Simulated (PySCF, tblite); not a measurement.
# C7H9GeNO: geometry, infrared bands and NMR shifts

What infrared bands and NMR shifts should C7H9GeNO (`CC#CC#[C][GeH2][N](C)C=O`) show?

Computed with tblite 0.8.0 and PySCF 2.14.0, with density-fitted response routines of our own, on a single molecule in the gas phase. Atoms are numbered from 0 throughout.

## (1) Starting geometry

19 atoms, charge 0, multiplicity 1; geometry from: force field or distance geometry start.

Bonds of the start (Å): C0–C1 1.49, C1–C2 1.20, C2–C3 1.43, C3–C4 1.21, C4–Ge5 1.91, Ge5–N6 1.87, N6–C7 1.47, N6–C8 1.43, C8–O9 1.25, C0–H10 1.13, C0–H11 1.09, C0–H12 1.10, Ge5–H13 1.54, Ge5–H14 1.55, C7–H15 1.11, C7–H16 1.11, C7–H17 1.10, C8–H18 1.08.

## (2) Geometry optimisation with GFN2-xTB

Job settings and geometry (Å):

```
{"job": {"kind": "relax", "xc": "GFN2-xTB", "basis": "xTB"}, "charge": 0, "multiplicity": 1}
C      4.876400    -0.451000    -1.942700
C      3.574000    -0.556400    -1.236900
C      2.545500    -0.659100    -0.626300
C      1.304900    -0.736600     0.076700
C      0.259900    -0.801100     0.690600
Ge    -1.408100    -0.857800     1.618700
N     -2.548000     0.380600     0.810100
C     -2.504200     1.740000     1.362400
C     -3.407400     0.021200    -0.268400
O     -3.375700    -1.168800    -0.660800
H      4.717400     0.344500    -2.730900
H      5.129800    -1.418300    -2.387100
H      5.613700    -0.068400    -1.221800
H     -2.001200    -2.272300     1.464000
H     -1.246300    -0.416000     3.099200
H     -1.657800     2.258600     0.870200
H     -3.434200     2.258400     1.039300
H     -2.372200     1.681000     2.451300
H     -4.076300     0.730800    -0.735400
```

The run is started by

```console
$ OMP_NUM_THREADS=1 python probes_run.py task.json out
```

The driver reads the jobs from task.json and runs them one after another.

Standard output:

```text
step      E/eV     max force
  0    -771.55748    4.193
  1    -771.73686    4.860
  2    -771.97163    1.467
  3    -772.04159    1.354
  4    -772.10188    0.912
  5    -772.14014    1.037
  6    -772.15275    1.381
  7    -772.17432    0.319
  8    -772.18911    0.337
  9    -772.19683    0.364
 10    -772.20325    0.179
 11    -772.20761    0.157
 12    -772.21205    0.186
 13    -772.21604    0.219
 14    -772.21927    0.140
 15    -772.22176    0.106
 16    -772.22403    0.130
 17    -772.22614    0.143
 18    -772.22800    0.135
 19    -772.22959    0.130
 20    -772.23108    0.117
 21    -772.23253    0.111
 22    -772.23395    0.132
 23    -772.23544    0.158
 24    -772.23698    0.156
 25    -772.23830    0.115
 26    -772.23923    0.067
 27    -772.23987    0.067
 28    -772.24048    0.088
 29    -772.24121    0.092
 30    -772.24193    0.060
 31    -772.24257    0.058
 32    -772.24326    0.068
 33    -772.24412    0.106
 34    -772.24511    0.106
 35    -772.24607    0.075
 36    -772.24693    0.079
 37    -772.24788    0.096
 38    -772.24930    0.154
 39    -772.25139    0.177
 40    -772.25385    0.138
 41    -772.25639    0.135
 42    -772.25879    0.114
 43    -772.26052    0.114
 44    -772.26201    0.098
 45    -772.26358    0.093
 46    -772.26520    0.121
 47    -772.26695    0.154
 48    -772.26857    0.122
 49    -772.27003    0.073
 50    -772.27099    0.056
 51    -772.27147    0.064
 52    -772.27197    0.070
 53    -772.27245    0.047
 54    -772.27286    0.047
 55    -772.27321    0.048
 56    -772.27357    0.054
 57    -772.27395    0.052
 58    -772.27435    0.054
 59    -772.27480    0.054
 60    -772.27538    0.064
 61    -772.27607    0.061
 62    -772.27669    0.057
 63    -772.27716    0.053
 64    -772.27759    0.050
 65    -772.27814    0.048
 66    -772.27880    0.059
 67    -772.27938    0.052
 68    -772.27984    0.057
 69    -772.28034    0.060
 70    -772.28105    0.066
 71    -772.28196    0.075
 72    -772.28273    0.064
 73    -772.28321    0.054
 74    -772.28355    0.065
 75    -772.28395    0.055
 76    -772.28465    0.058
 77    -772.28526    0.063
 78    -772.28574    0.067
 79    -772.28634    0.063
 80    -772.28714    0.070
 81    -772.28807    0.079
 82    -772.28879    0.060
 83    -772.28918    0.039
 84    -772.28941    0.036
 85    -772.28961    0.045
 86    -772.28989    0.043
 87    -772.29031    0.051
 88    -772.29087    0.054
 89    -772.29143    0.056
 90    -772.29186    0.081
 91    -772.29218    0.054
 92    -772.29247    0.044
 93    -772.29276    0.031
 94    -772.29305    0.045
 95    -772.29330    0.047
 96    -772.29365    0.042
 97    -772.29402    0.040
 98    -772.29439    0.043
 99    -772.29478    0.057
100    -772.29527    0.062
101    -772.29583    0.054
102    -772.29629    0.041
103    -772.29654    0.029
104    -772.29667    0.047
105    -772.29675    0.062
106    -772.29685    0.031
107    -772.29697    0.027
108    -772.29704    0.028
109    -772.29714    0.029
110    -772.29727    0.051
111    -772.29744    0.062
112    -772.29761    0.036
113    -772.29773    0.018
114    -772.29778    0.016
115    -772.29782    0.018
116    -772.29786    0.020
117    -772.29790    0.022
118    -772.29795    0.016
119    -772.29799    0.015
120    -772.29802    0.010
121    -772.29803    0.013
122    -772.29805    0.011
123    -772.29807    0.011
124    -772.29809    0.011
125    -772.29811    0.012
126    -772.29814    0.011
127    -772.29816    0.010
```

Along the way: (not every step is listed)

| step | energy from step 0 (eV) | largest force (eV/Å) |
| --- | --- | --- |
| 0 | 0.0000 | 4.1925 |
| 1 | -0.1794 | 4.8596 |
| 2 | -0.4141 | 1.4667 |
| 3 | -0.4841 | 1.3543 |
| 4 | -0.5444 | 0.9119 |
| 5 | -0.5827 | 1.0368 |
| 6 | -0.5953 | 1.3809 |
| 7 | -0.6168 | 0.3188 |
| 8 | -0.6316 | 0.3368 |
| 19 | -0.6721 | 0.1298 |
| 30 | -0.6844 | 0.0596 |
| 41 | -0.6989 | 0.1347 |
| 52 | -0.7145 | 0.0697 |
| 63 | -0.7197 | 0.0535 |
| 74 | -0.7261 | 0.0651 |
| 85 | -0.7321 | 0.0452 |
| 96 | -0.7362 | 0.0424 |
| 107 | -0.7395 | 0.0273 |
| 118 | -0.7405 | 0.0164 |
| 122 | -0.7406 | 0.0107 |
| 123 | -0.7406 | 0.0110 |
| 124 | -0.7406 | 0.0112 |
| 125 | -0.7406 | 0.0122 |
| 126 | -0.7407 | 0.0114 |
| 127 | -0.7407 | 0.0099 |

Distances of close pairs at the start and the end, largest changes first:

| bond | before (Å) | after (Å) | change (Å) |
| --- | --- | --- | --- |
| N6–C8 | 1.425 | 1.327 | -0.098 |
| C2–C3 | 1.428 | 1.356 | -0.072 |
| Ge5–H13 | 1.542 | 1.492 | -0.049 |
| C0–C1 | 1.485 | 1.440 | -0.045 |
| C0–H10 | 1.131 | 1.090 | -0.041 |
| Ge5–H14 | 1.553 | 1.513 | -0.040 |
| C8–O9 | 1.253 | 1.218 | -0.035 |
| N6–C7 | 1.468 | 1.441 | -0.027 |

The end geometry stands in the next job.

## (3) Harmonic vibrations with GFN2-xTB

Job settings and geometry (Å):

```
{"job": {"kind": "ir", "xc": "GFN2-xTB", "basis": "xTB"}, "charge": 0, "multiplicity": 1}
C      4.734942    -0.546342    -2.005492
C      3.513091    -0.632883    -1.248413
C      2.488746    -0.708086    -0.612194
C      1.327633    -0.777380     0.085108
C      0.292861    -0.845773     0.718203
Ge    -1.367445    -0.865490     1.607531
N     -2.461336     0.491754     0.880774
C     -2.891511     1.731653     1.476290
C     -2.766626     0.152708    -0.365573
O     -2.357187    -0.893967    -0.835153
H      4.617451     0.170662    -2.818666
H      4.982937    -1.521470    -2.425870
H      5.553691    -0.220534    -1.363044
H     -2.079311    -2.176704     1.569797
H     -1.195049    -0.357252     3.022168
H     -2.393743     2.586023     1.009574
H     -3.972435     1.857126     1.377267
H     -2.633865     1.714618     2.534388
H     -3.402647     0.850587    -0.934385
```

Standard output:

```text
mode    cm-1     km/mol
  1      17.5      0.07
  2      35.4      1.69
  3      39.2      3.76
  4      69.5      0.18
  5      90.6      1.50
  6     103.6      1.19
  7     164.8     27.81
  8     194.9      2.68
  9     219.0      5.22
 10     236.8      1.89
 11     256.8     16.27
 12     280.9      2.74
 13     283.6      1.52
 14     313.3     29.66
 15     348.5     55.33
 16     404.7      1.00
 17     408.6      1.46
 18     447.1     35.43
 19     513.7     79.96
 20     596.1     38.45
 21     655.2     65.18
 22     711.9    241.79
 23     798.3    242.89
 24     816.7      4.46
 25     935.5      4.87
 26    1016.6     12.11
 27    1017.2     11.15
 28    1038.5     69.19
 29    1103.8      0.88
 30    1182.0     50.28
 31    1249.2     51.63
 32    1308.5     13.92
 33    1387.4      5.99
 34    1391.5     50.48
 35    1425.3     39.61
 36    1444.1      6.90
 37    1445.1      6.64
 38    1472.2      9.02
 39    1485.5     11.53
 40    1688.5    503.17
 41    1916.7    372.34
 42    2042.1    340.92
 43    2226.2     75.75
 44    2339.2    240.69
 45    2810.4    191.32
 46    2949.3     36.82
 47    2968.0     52.75
 48    2994.9     17.94
 49    2996.2     16.87
 50    3004.2     31.61
 51    3010.4     12.64
```

Which atoms move in the most intense modes:

| cm⁻¹ | km/mol | atoms |
| --- | --- | --- |
| 514 | 80.0 | H13 34 %, H14 31 % |
| 712 | 241.8 | H14 69 % |
| 798 | 242.9 | H14 49 %, H13 45 % |
| 1688 | 503.2 | C8 63 %, O9 32 % |
| 1917 | 372.3 | H14 95 % |
| 2042 | 340.9 | H13 95 % |
| 2339 | 240.7 | C2 49 %, C1 45 % |
| 2810 | 191.3 | H18 94 % |

## (4) NMR shieldings: PBE0/pcSseg-1

Settings changed since step 3:

```diff
@@ -1,2 +1,2 @@
-{"job": {"kind": "ir", "xc": "GFN2-xTB", "basis": "xTB"}, "charge": 0, "multiplicity": 1}
+{"job": {"kind": "nmr", "xc": "PBE0", "basis": "pcSseg-1"}, "charge": 0, "multiplicity": 1}
 C      4.734942    -0.546342    -2.005492
```

With the program's defaults for keys left out, this is: GIAO PBE0/pcSseg-1 NMR shielding, non-relativistic, gas phase.

Standard output:

```text
coarse grid: 76224 points
cycle   1  E = -2477.8403804459  dE =  9.738e-01  |g| = 1.216e+00  |ddm| = 4.684e+00
cycle   2  E = -2477.2591529641  dE =  5.812e-01  |g| = 2.045e+00  |ddm| = 2.633e+00
cycle   3  E = -2477.9846610054  dE = -7.255e-01  |g| = 5.379e-01  |ddm| = 2.173e+00
cycle   4  E = -2478.0362395683  dE = -5.158e-02  |g| = 1.147e-01  |ddm| = 4.344e-01
cycle   5  E = -2478.0377400821  dE = -1.501e-03  |g| = 5.408e-02  |ddm| = 1.090e-01
cycle   6  E = -2478.0383232666  dE = -5.832e-04  |g| = 1.253e-02  |ddm| = 4.731e-02
cycle   7  E = -2478.0383427285  dE = -1.946e-05  |g| = 6.909e-03  |ddm| = 1.395e-02
cycle   8  E = -2478.0383550740  dE = -1.235e-05  |g| = 2.045e-03  |ddm| = 7.214e-03
cycle   9  E = -2478.0383560904  dE = -1.016e-06  |g| = 4.976e-04  |ddm| = 2.024e-03
final grid: 162048 points
cycle  10  E = -2478.0383948835  dE =  8.730e-08  |g| = 9.281e-04  |ddm| = 3.343e-03
cycle  11  E = -2478.0383941532  dE =  7.303e-07  |g| = 2.050e-03  |ddm| = 2.146e-03
cycle  12  E = -2478.0383950695  dE = -9.163e-07  |g| = 1.314e-04  |ddm| = 1.485e-03
cycle  13  E = -2478.0383950739  dE = -4.346e-09  |g| = 3.803e-05  |ddm| = 1.413e-04
cycle  14  E = -2478.0383950742  dE = -3.265e-10  |g| = 1.065e-05  |ddm| = 3.456e-05
converged SCF energy = -2478.0383950742

GIAO shielding tensors (ppm)
atom      isotropic    diamagn.    paramagn.     s11        s22        s33       span
  0 C      181.483     255.386     -73.903    172.642    172.781    199.026     26.384
  1 C      104.943     273.331    -168.388     12.536     16.733    285.562    273.026
  2 C      113.858     248.214    -134.356     33.945     34.911    272.717    238.773
  3 C       87.501     255.213    -167.712     -1.730      0.795    263.439    265.168
  4 C      107.200     275.224    -168.024     13.061     20.521    288.018    274.957
  5 Ge    1473.140    2756.298   -1283.158   1406.365   1437.118   1575.937    169.573
  6 N      136.840     341.478    -204.638     28.115    146.672    235.732    207.617
  7 C      156.099     241.422     -85.324    136.462    143.104    188.729     52.267
  8 C       14.048     247.866    -233.819    -64.594     19.385     87.351    151.945
  9 O     -114.448     404.996    -519.443   -377.419   -212.705    246.781    624.200
 10 H       29.564      30.969      -1.405     24.333     27.896     36.462     12.129
 11 H       29.560      27.300       2.260     24.353     27.730     36.596     12.244
 12 H       29.599      27.596       2.003     24.377     27.779     36.641     12.264
 13 H       26.412      28.806      -2.394     20.349     20.732     38.155     17.806
 14 H       27.261      30.155      -2.894     20.874     22.833     38.076     17.202
 15 H       28.486      30.133      -1.647     23.475     26.596     35.388     11.913
 16 H       28.443      25.825       2.619     23.666     26.223     35.441     11.775
 17 H       28.866      28.616       0.250     23.803     28.380     34.415     10.612
 18 H       23.307      29.352      -6.045     20.209     23.099     26.614      6.405
```

It took 58 s on 1 thread of Arm Neoverse V2, shared host; peak memory 1 GiB.

The references, computed at this level on geometries of the same kind, shield at (ppm): ¹H TMS 31.72, ¹³C TMS 186.9, ¹⁵N NH3 267.7, ¹⁷O H2O 336.1, ⁷³Ge GeMe4 1331. Their shielding less the atom's gives the shift. The references are single molecules in the gas phase, so shifts against H2O, NH3, PH3, H3PO4 or CFCl3 are not on the usual liquid scales and can be off by tens of ppm. Atoms listed in one row are averaged.

| atoms | environment | σ (ppm) | δ (ppm) |
| --- | --- | --- | --- |
| C8 | amide carbonyl carbon | 14.0 | 172.9 |
| C3 | alkyne carbon | 87.5 | 99.4 |
| C1 | alkyne carbon | 104.9 | 82.0 |
| C4 | alkyne carbon | 107.2 | 79.7 |
| C2 | alkyne carbon | 113.9 | 73.1 |
| C7 | methyl carbon bonded to N | 156.1 | 30.8 |
| C0 | propargylic methyl carbon | 181.5 | 5.4 |
| H18 | hydrogen on an amide carbonyl carbon | 23.31 | 8.41 |
| H13, H14 | hydrogen on a germanium bonded to C, N | 26.84 | 4.88 |
| H15, H16, H17 | hydrogen on a methyl carbon bonded to N | 28.60 | 3.12 |
| H10, H11, H12 | hydrogen on a propargylic methyl carbon | 29.57 | 2.14 |
| Ge5 | germanium bonded to C, N, 2 H | 1473 | -142 |
| N6 | amide-type nitrogen | 136.8 | 130.9 |
| O9 | amide-type carbonyl oxygen | -114.4 | 450.5 |

The run also stored atomic charges by several schemes (e):

| atoms | Mulliken | IAO | Hirshfeld | ESP fit |
| --- | --- | --- | --- | --- |
| C0 | -0.20 | -0.44 | -0.09 | -0.57 |
| C1 | -0.34 | 0.01 | -0.01 | 0.29 |
| C2 | 0.07 | -0.08 | -0.06 | -0.40 |
| C3 | 0.10 | -0.01 | -0.03 | 0.24 |
| C4 | -0.42 | -0.30 | -0.15 | -0.30 |
| Ge5 | 0.76 | 0.80 | 0.41 | 0.42 |
| N6 | -0.85 | -0.40 | -0.14 | -0.10 |
| C7 | -0.05 | -0.31 | -0.06 | -0.45 |
| C8 | 0.47 | 0.30 | 0.12 | 0.34 |
| O9 | -0.46 | -0.49 | -0.27 | -0.49 |

Mayer bond orders: C0–C1 1.25, C1–C2 2.10, C2–C3 0.94, C3–C4 2.35, C4–Ge5 0.87, Ge5–N6 0.66, N6–C7 0.93, N6–C8 1.19, C8–O9 1.78.

## (5) Outcome

| quantity | value |
| --- | --- |
| strongest single infrared mode (GFN2-xTB) | 1688 cm⁻¹, 503 km/mol |
| zero-point energy (GFN2-xTB) | 82.7 kcal/mol |
| ¹³C shifts against TMS (PBE0/pcSseg-1) | 172.9, 99.4, 82.0, 79.7, 73.1, 30.8, 5.4 ppm |
| ¹H shifts against TMS (PBE0/pcSseg-1, means over atoms taken as alike) | 8.41, 4.88, 3.12, 2.14 ppm |
| ⁷³Ge shifts against GeMe4 (PBE0/pcSseg-1) | -142 ppm |
| ¹⁵N shifts against NH3 (PBE0/pcSseg-1) | 130.9 ppm |
| ¹⁷O shifts against H2O (PBE0/pcSseg-1) | 450.5 ppm |

What this shows: The optimisation took 127 steps and gained 0.741 eV; among the close pairs (by a distance rule), N6–C8 changed most, from 1.425 to 1.327 Å. All 51 modes are real, so the xTB geometry is a minimum. The strongest single mode, at 1688 cm⁻¹, moves mainly C8 and O9. Unscaled tight-binding wavenumbers are off by several per cent, some by more. Its intensities can rank the bands wrongly. At PBE0/pcSseg-1: The largest span, 624 ppm, is at O9, where the paramagnetic term is -519 ppm. Spin-orbit coupling is left out, which matters for shieldings and couplings at and beside the heavy atoms.
